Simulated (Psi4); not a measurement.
# C5H12O2 (diethoxymethane) at HF/3-21G

What is the vertical ionisation energy of C5H12O2 (diethoxymethane) at HF/3-21G? 

Program for the calculation: Psi4 1.11.

### Step 1. The structure to begin with

C5H12O2 has 19 atoms, charge 0, and is taken as a singlet. SMILES: `CCOCOCC`. The coordinates come from a PBE0-D4/def2-TZVP relaxation. This is one conformer, not always the lowest.

Some bond lengths: C1–C2 1.514 Å, C2–O3 1.419 Å, O3–C4 1.393 Å, C4–O5 1.392 Å, O5–C6 1.415 Å, C6–C7 1.506 Å, C1–H8 1.092 Å, C1–H9 1.092 Å, C1–H10 1.093 Å, C2–H11 1.096 Å, C2–H12 1.093 Å, C4–H13 1.097 Å, C4–H14 1.096 Å, C6–H15 1.100 Å, C6–H16 1.096 Å, C7–H17 1.092 Å. Some angles: C1–C2–O3 112.3°, C2–O3–C4 114.1°, O3–C4–O5 113.7°, C4–O5–C6 113.6°, O5–C6–C7 108.5°, C1–C2–H11 111.1°, C1–C2–H12 110.2°, O3–C2–H11 109.8°, O3–C2–H12 105.7°, C2–C1–H8 111.7°.

### Step 2. Energy and gradient at HF/3-21G

Contents of calc.dat:

```
memory 2200 mb

molecule {
  0 1
  C     -5.54827370     0.45228705    -1.38259922
  C     -2.94377756    -0.69454994    -1.66936516
  O     -1.93303865    -1.51896186     0.67400862
  C     -0.72072265     0.37221935     2.04706472
  O      1.54713768     1.16437365     0.97708289
  C      3.45989956    -0.70413085     1.01242077
  C      5.82744294     0.40653678    -0.11213635
  H     -5.50885401     2.15568618    -0.21695946
  H     -6.84139439    -0.89831911    -0.51067959
  H     -6.30280354     0.97901041    -3.23177182
  H     -1.63684297     0.63702668    -2.56734412
  H     -3.03212226    -2.37623612    -2.86391774
  H     -0.40746275    -0.43308743     3.93229330
  H     -1.88481284     2.07901999     2.19314055
  H      3.78905206    -1.31092191     2.97384311
  H      2.84519055    -2.36943310    -0.05451860
  H      5.49999119     0.98972516    -2.06401557
  H      6.44234092     2.05772278     0.96111471
  H      7.34903152    -0.98791102    -0.09764215
  units bohr
  symmetry c1
}

set puream true
set e_convergence 1e-09
set d_convergence 1e-08
set scf_type pk

e_tot = gradient('scf/3-21G')
print_variables()
```

Launch:

```bash
$ psi4 calc.dat calc.out -n 1
```

calc.out:

```text
[...]
  Running in c1 symmetry.
[...]
  Nuclear repulsion =  333.830921888086493
[...]
  Multiplicity = 1
[...]
  Nalpha       = 29
  Nbeta        = 29
[...]
    Number of basis functions: 87
[...]
   @RHF iter   1:  -344.01238141262917   -1.15676e+00   4.92393e-03 ADIIS/DIIS
[...]
   @RHF iter  11:  -344.11788746494483   -1.05160e-11   7.19158e-09 DIIS
[...]
    Orbital Energies [Eh]
    ---------------------
    Doubly Occupied:
       1A    -20.452779     2A    -20.451952     3A    -11.268920
       4A    -11.216530     5A    -11.216485     6A    -11.158294
       7A    -11.155204     8A     -1.420268     9A     -1.347281
      10A     -1.036826    11A     -1.017335    12A     -0.909350
      13A     -0.848315    14A     -0.802144    15A     -0.696854
      16A     -0.686101    17A     -0.672405    18A     -0.633717
      19A     -0.593594    20A     -0.577535    21A     -0.560575
      22A     -0.532893    23A     -0.520511    24A     -0.518182
      25A     -0.499450    26A     -0.483970    27A     -0.436264
      28A     -0.423186    29A     -0.418968
[...]
  @RHF Final Energy:  -344.11788746494483
   => Energetics <=
    Nuclear Repulsion Energy =            333.8309218880864933
    One-Electron Energy =               -1130.7858409290920463
    Two-Electron Energy =                 452.8370315760606672
    Total Energy =                       -344.1178874649448289
[...]
 Multipole Moments:
 ------------------------------------------------------------------------------------
     Multipole            Electronic (a.u.)      Nuclear  (a.u.)        Total (a.u.)
 ------------------------------------------------------------------------------------
 L = 1.  Multiply by 2.5417464519 to convert [e a0] to [Debye]
 Dipole X            :         -0.4469413            0.4376083           -0.0093330
 Dipole Y            :         -0.6502244            0.6678829            0.0176585
 Dipole Z            :          2.0180940           -2.1136517           -0.0955577
 Magnitude           :                                                    0.0976228
[...]
  -Total Gradient:
     Atom            X                  Y                   Z
    ------   -----------------  -----------------  -----------------
       1        0.014242370289    -0.006789386142    -0.001700569809
       2       -0.005733769776     0.005267312762     0.032198404750
       3        0.000265585841     0.011659351584    -0.005836618133
       4        0.014537446024    -0.015708391619    -0.033678347733
       5       -0.000080878504    -0.012954537522     0.007220325346
       6       -0.008531645608     0.026457864105    -0.004543105348
       7       -0.014820192918    -0.006207039735     0.006592815897
       8        0.000171396941     0.005037512276     0.003154351473
       9       -0.004588607953    -0.003794073274     0.002186851413
      10       -0.002482124512     0.001778521721    -0.005267680512
      11        0.005838782000     0.004522352662    -0.004206824506
      12        0.000678713619    -0.006787656312    -0.004128762467
[...]
```

Run time: 7.2 s. Hardware: 1 thread of AMD EPYC 7R43 (Zen 3), shared host; peak memory 0.28 GiB.

### Step 3. The doublet cation

Contents of job.in:

```
memory 2200 mb

molecule mol {
  1 2
  C
  C 1 1.513564
  O 2 1.419206 1 112.26106
  C 3 1.39321 2 114.10557 1 -84.85695
  O 4 1.391601 3 113.6586 2 -69.92407
  C 5 1.415113 4 113.64008 3 -67.09587
  C 6 1.506388 5 108.48451 4 -178.15509
  H 1 1.092445 2 111.71956 3 63.24055
  H 1 1.091766 8 108.27022 2 121.93546
  H 1 1.093003 9 108.44155 8 -116.4493
  H 2 1.095734 3 109.79996 4 39.28429
  H 2 1.092572 11 107.45088 3 -114.54562
  H 4 1.097419 5 110.89036 6 51.36444
  H 4 1.095999 13 109.92534 3 120.50086
  H 6 1.100347 5 109.24378 4 -57.292
  H 6 1.095979 15 107.35436 5 -119.30151
  H 7 1.091846 6 110.60975 16 60.32425
  H 7 1.091746 17 108.25263 6 -121.53315
  H 7 1.0922 18 108.50259 17 117.36761
  symmetry c1
  no_reorient
  no_com
}

set globals {
  basis 3-21G
  reference uhf
  puream true
  e_convergence 1e-09
  d_convergence 1e-08
  scf_type pk
  maxiter 100
}

energy_value, wavefunction = gradient("hf", return_wfn=True)
```

Launch:

```bash
$ psi4 -n 1 job.in job.out
```

job.out (excerpt; [...] marks lines left out):

```text
[...]
  Running in c1 symmetry.
[...]
  Nuclear repulsion =  333.830944444341299
[...]
  Multiplicity = 2
[...]
  Nalpha       = 29
  Nbeta        = 28
[...]
    Number of basis functions: 87
[...]
   @UHF iter   1:  -343.62097626701603   -7.65356e-01   5.14792e-03 DIIS/ADIIS
[...]
   @UHF iter  21:  -343.79091365200037   -8.01492e-12   8.14358e-09 DIIS
[...]
   @S^2 Observed:                7.606448364E-01
[...]
  @UHF Final Energy:  -343.79091365200037
   => Energetics <=
    Nuclear Repulsion Energy =            333.8309444443412985
    One-Electron Energy =               -1117.5266000366725621
    Two-Electron Energy =                 439.9047419403308936
    Total Energy =                       -343.7909136520003699
  UHF NO Occupations:
  HONO-2 :   27  A 1.9986406
  HONO-1 :   28  A 1.9980263
[...]
 Multipole Moments:
[...]
  -Total Gradient:
     Atom            X                  Y                   Z
    ------   -----------------  -----------------  -----------------
       1        0.001471871858     0.002480176767     0.014125550887
       2       -0.012978753753    -0.052749957460     0.005685570067
       3        0.016006737248     0.025227342926    -0.032226441439
       4       -0.041433828903     0.056148237918     0.115248052800
       5        0.027924771221    -0.018630874006    -0.021153617395
       6       -0.014243435964     0.002055485257    -0.081370278573
       7        0.015030258663    -0.009863555800    -0.009139970119
       8       -0.004751483331    -0.002877900645    -0.000820237335
       9        0.005216640482    -0.003556173709    -0.003241315004
      10        0.000240460660     0.006671107118    -0.003709807966
      11       -0.005775887017     0.002229034664     0.003961630189
      12        0.007682498971     0.005512751310     0.003024234469
[...]
```

Run time: 8.1 s. Hardware: 1 thread of AMD EPYC 7R43 (Zen 3), shared host; peak memory 0.29 GiB.

### Step 4. Outcome

Level: HF/3-21G.

| quantity | value |
| --- | --- |
| singlet C5H12O2: total energy | -344.11789 Eh |
| singlet C5H12O2: dipole moment | 0.25 D |
| singlet C5H12O2: HOMO energy | -11.40 eV |
| singlet C5H12O2: LUMO energy | 7.13 eV |
| singlet C5H12O2: HOMO–LUMO gap | 18.53 eV |
| singlet C5H12O2: largest force on an atom | 2.052 eV/Å |
| doublet cation: total energy | -343.79091 Eh |
| doublet cation: HOMO energy (highest over α and β) | -16.78 eV |
| doublet cation: LUMO energy (lowest over α and β) | -6.19 eV |
| doublet cation: ⟨S²⟩ | 0.761 |
| doublet cation: largest force on an atom | 6.928 eV/Å |
| vertical ionisation energy (to the doublet cation) | 8.897 eV |

What this shows: Removing an electron at fixed nuclei costs 8.90 eV (205 kcal/mol). The largest force (singlet C5H12O2) is 2.05 eV/Å: the shape isn't a stationary point for this species at this level. −ε(HOMO) before ionisation, 11.40 eV, is 2.50 eV above this ionisation energy.
